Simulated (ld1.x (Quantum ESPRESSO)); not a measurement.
# Gadolinium: generating and testing an RRKJ potential

Aim: build the potential from the settings below, then test how well it stands in for the atom: other configurations, scattering, ghost states and the plane-wave cutoff that it needs.

Program: ld1.x (Quantum ESPRESSO) 7.5. Reference atom: PBEsol, scalar-relativistic, spherical and spin-unpolarised. All values are calculated.

### Step 1. Starting point

The settings as typed:

* element: gadolinium (Gd, Z = 64)
* type: norm-conserving RRKJ (Kleinman–Bylander form)
* frozen core: [Kr] 4d10
* valence charge: 18
* reference configuration: 4f7 5s2 5p6 5d1 6s1 6p0 (charge +1)
* partial waves: 5p (bound): rc 1.75 bohr; 5d (bound): rc 2.30 bohr; 4f (bound): rc 1.25 bohr; 5s (bound): rc 1.65 bohr
* occupied shells without a wave: 6s
* local potential: the s channel
* core correction: Bessel-smoothed model core inside 0.60 bohr

### Step 2. Generating the potential

Gd.in

```
 &input
   title='Gd', zed=64., rel=1, dft='PBESOL', iswitch=3,
   config='[Xe] 4f7 5d1 6s1 6p0',
   nld=4, rlderiv=2.50, eminld=-6.0, emaxld=5.0, deld=0.02
 /
 &inputp
   pseudotype=2, tm=.false., lloc=0,
   nlcc=.true., new_core_ps=.true., rcore=0.60,
   file_pseudopw='Gd.UPF', file_wfcaegen='ae.wfc', file_wfcncgen='nc.wfc', file_beta='beta', file_chi='chi'
 /
4
5P  2  1   6.00   0.00  1.75  1.75  0.0
5D  3  2   1.00   0.00  2.30  2.30  0.0
4F  4  3   7.00   0.00  1.25  1.25  0.0
5S  1  0   2.00   0.00  1.65  1.65  0.0
 &test
   configts(1)='4f7 5s2 5p6 5d1 6s1 6p0'
 /
```

The run is started by

```bash
$ ld1.x < Gd.in > Gd.out
```

What the program wrote to Gd.out (without the banner and most projector matrices):

```text
     Program LD1 v.7.5
     --------------------------- All-electron run ----------------------------

     Gd
     scalar relativistic calculation

     atomic number is 64.00
     dft =PBESOL   lsd =0 sic =0 latt =0  beta=0.20 tr2=1.0E-14
     Exchange-correlation= PBESOL
                           (   1   4  10   8   0   0   0)
     mesh =1263 r(mesh) = 101.10069 a.u. xmin = -7.00 dx = 0.01250
     1 Ry =  13.60569312 eV, c = 137.03599908

     n l     nl                  e(Ry)          e(Ha)          e(eV)
     1 0     1S 1( 2.00)     -3681.5782     -1840.7891    -50090.4227
     2 0     2S 1( 2.00)      -608.2915      -304.1458     -8276.2277
     2 1     2P 1( 6.00)      -541.4126      -270.7063     -7366.2940
     3 0     3S 1( 2.00)      -135.2008       -67.6004     -1839.5004
     3 1     3P 1( 6.00)      -114.4861       -57.2431     -1557.6633
     4 0     4S 1( 2.00)       -27.5878       -13.7939      -375.3509
     4 1     4P 1( 6.00)       -20.7589       -10.3794      -282.4392
     3 2     3D 1(10.00)       -87.1342       -43.5671     -1185.5205
     5 0     5S 1( 2.00)        -4.1251        -2.0626       -56.1253
     5 1     5P 1( 6.00)        -2.4714        -1.2357       -33.6255
     4 2     4D 1(10.00)       -11.3152        -5.6576      -153.9518
     4 3     4F 1( 7.00)        -1.1087        -0.5544       -15.0847
     5 2     5D 1( 1.00)        -0.6199        -0.3099        -8.4338
     6 0     6S 1( 1.00)        -0.6833        -0.3416        -9.2965
     6 1     6P 1( 0.00)        -0.4196        -0.2098        -5.7083

     final scf error:  5.4E-15 reached in  32 iterations

     Etot =  -22534.064788 Ry,  -11267.032394 Ha, -306591.570324 eV

     Ekin =   24197.358475 Ry,   12098.679237 Ha,  329221.833795 eV
     Encl =  -54949.189893 Ry,  -27474.594947 Ha, -747621.815047 eV
     Eh   =    8706.778773 Ry,    4353.389386 Ha,  118461.760070 eV
     Exc  =    -489.012142 Ry,    -244.506071 Ha,   -6653.349143 eV

     normalization and overlap integrals

     s(1S/1S) =  1.000000  <r> =   0.0219  <r2> =    0.0007  r(max) =   0.0140
     s(2S/2S) =  1.000000  <r> =   0.0933  <r2> =    0.0103  r(max) =   0.0794
     s(2P/2P) =  1.000000  <r> =   0.0824  <r2> =    0.0083  r(max) =   0.0642
     s(3S/3S) =  1.000000  <r> =   0.2445  <r2> =    0.0683  r(max) =   0.2239
     s(3P/3P) =  1.000000  <r> =   0.2431  <r2> =    0.0685  r(max) =   0.2212
     s(4S/4S) =  1.000000  <r> =   0.5529  <r2> =    0.3451  r(max) =   0.5174
     s(4P/4P) =  1.000000  <r> =   0.5853  <r2> =    0.3896  r(max) =   0.5372
     s(3D/3D) =  1.000000  <r> =   0.2212  <r2> =    0.0575  r(max) =   0.1811
     s(5S/5S) =  1.000000  <r> =   1.3319  <r2> =    1.9953  r(max) =   1.1956
     s(5P/5P) =  1.000000  <r> =   1.5581  <r2> =    2.7569  r(max) =   1.3547
     s(4D/4D) =  1.000000  <r> =   0.6361  <r2> =    0.4694  r(max) =   0.5577
     s(4F/4F) =  1.000000  <r> =   0.8643  <r2> =    0.9820  r(max) =   0.5647
     s(5D/5D) =  1.000000  <r> =   2.5530  <r2> =    7.7723  r(max) =   1.9225
     s(6S/6S) =  1.000000  <r> =   3.6445  <r2> =   14.9214  r(max) =   3.2095
     s(6P/6P) =  1.000000  <r> =   4.6531  <r2> =   24.3815  r(max) =   4.0699

     ------------------------ End of All-electron run ------------------------

     --------------------- Generating NC pseudopotential ---------------------

      Generating local pot.: lloc=0, matching radius rcloc =   1.6500

      Computing core charge for nlcc:

       r > 0.60 : true rho core
      Core charge pseudized with two Bessel functions
      Integrated core pseudo-charge :  24.52

      Wfc   5P  rcut= 1.761  Estimated cut-off energy=       57.60 Ry
      This function has    0 nodes for 0 < r <    1.761

      Wfc   5D  rcut= 2.319  Estimated cut-off energy=       43.07 Ry
      This function has    0 nodes for 0 < r <    2.319

      Wfc   4F  rcut= 1.241  Estimated cut-off energy=      192.78 Ry
      This function has    0 nodes for 0 < r <    1.241

     ------------------- End of pseudopotential generation -------------------

     [... the all-electron block is printed once more ...]


     Computing logarithmic derivative in   2.51529
     Message from routine compute phi:
     negative determinant

      ld=  -0.751637 f2ae -1.403486 faenor  0.634918
     Computing logarithmic derivative in   2.51529
     Computing the partial wave expansion
       no projector for channel:   0
     R is outside the sphere for l=    1 j= 0.00
     R is outside the sphere for l=    2 j= 0.00
     R is outside the sphere for l=    3 j= 0.00

     ---------------------- Testing the pseudopotential ----------------------

     Gd
     scalar relativistic calculation

     atomic number is 64.00   valence charge is 18.00
     dft =PBESOL   lsd =0 sic =0 latt =0  beta=0.20 tr2=1.0E-14
     mesh =1263 r(mesh) = 101.10069 xmin = -7.00 dx = 0.01250

     n l     nl             e AE (Ry)        e PS (Ry)    De AE-PS (Ry)
     4 3     4F   1( 7.00)       -1.10870       -1.10871        0.00000
     1 0     5S   1( 2.00)       -4.12513       -4.12515        0.00001
     2 1     5P   1( 6.00)       -2.47143       -2.47143        0.00001
     3 2     5D   1( 1.00)       -0.61987       -0.61987        0.00000
     2 0     6S   1( 1.00)       -0.68328       -0.69832        0.01504  !
     3 1     6P   1( 0.00)       -0.41955       -0.42049        0.00094

     eps = 4.2E-15  iter = 14

     Etot =  -22534.064788 Ry,  -11267.032394 Ha, -306591.570324 eV
     Etotps =  -297.641860 Ry,    -148.820930 Ha,   -4049.623809 eV

     Ekin =     205.582879 Ry,     102.791439 Ha,    2797.097560 eV
     Encl =    -414.623135 Ry,    -207.311567 Ha,   -5641.235136 eV
     Ehrt =     189.003984 Ry,      94.501992 Ha,    2571.530202 eV
     Ecxc =    -113.148025 Ry,     -56.574013 Ha,   -1539.457311 eV
     (Ecc =     -80.643584 Ry,     -40.321792 Ha,   -1097.211851 eV)
     Epseu=    -164.457562 Ry,     -82.228781 Ha,   -2237.559124 eV

     ---------------------- End of pseudopotential test ----------------------
```

It took 2.5 s on 1 thread of Intel Xeon 6975P-C, shared host. (Generation and the later configuration tests together.)

All-electron and pseudo partial waves u(r) = r·R(r), from the program's wave files:

| r (bohr) | 5s AE | 5s PS | 5d AE | 5d PS |
| --- | --- | --- | --- | --- |
| 0.115 | 0.0789 | 0.0617 | 0.1741 | 0.0008 |
| 0.230 | 0.2502 | 0.1281 | 0.0627 | 0.0062 |
| 0.345 | -0.3585 | 0.2040 | -0.1761 | 0.0204 |
| 0.460 | -0.5460 | 0.2944 | -0.2813 | 0.0464 |
| 0.575 | -0.2855 | 0.4032 | -0.2443 | 0.0856 |
| 0.690 | 0.1341 | 0.5311 | -0.1267 | 0.1380 |
| 0.805 | 0.5196 | 0.6723 | 0.0194 | 0.2018 |
| 0.920 | 0.7969 | 0.8118 | 0.1640 | 0.2738 |
| 1.035 | 0.9581 | 0.9268 | 0.2928 | 0.3498 |
| 1.150 | 1.0232 | 0.9951 | 0.4006 | 0.4250 |
| 1.265 | 1.0179 | 1.0053 | 0.4866 | 0.4947 |
| 1.380 | 0.9664 | 0.9635 | 0.5523 | 0.5550 |
| 1.495 | 0.8877 | 0.8875 | 0.6001 | 0.6032 |
| 1.610 | 0.7959 | 0.7959 | 0.6328 | 0.6377 |
| 1.725 | 0.7005 | 0.7005 | 0.6529 | 0.6589 |
| 1.840 | 0.6079 | 0.6079 | 0.6628 | 0.6683 |
| 1.955 | 0.5215 | 0.5215 | 0.6646 | 0.6682 |
| 2.070 | 0.4432 | 0.4432 | 0.6598 | 0.6615 |
| 2.185 | 0.3740 | 0.3740 | 0.6501 | 0.6504 |
| 2.300 | 0.3136 | 0.3136 | 0.6365 | 0.6365 |
| 2.415 | 0.2616 | 0.2616 | 0.6200 | 0.6200 |
| 2.530 | 0.2172 | 0.2172 | 0.6015 | 0.6015 |
| 2.645 | 0.1798 | 0.1798 | 0.5814 | 0.5814 |
| 2.760 | 0.1483 | 0.1483 | 0.5605 | 0.5605 |
| 2.875 | 0.1221 | 0.1221 | 0.5389 | 0.5389 |
| 2.990 | 0.1002 | 0.1002 | 0.5170 | 0.5170 |

(Part 1 of 2 ends here.)
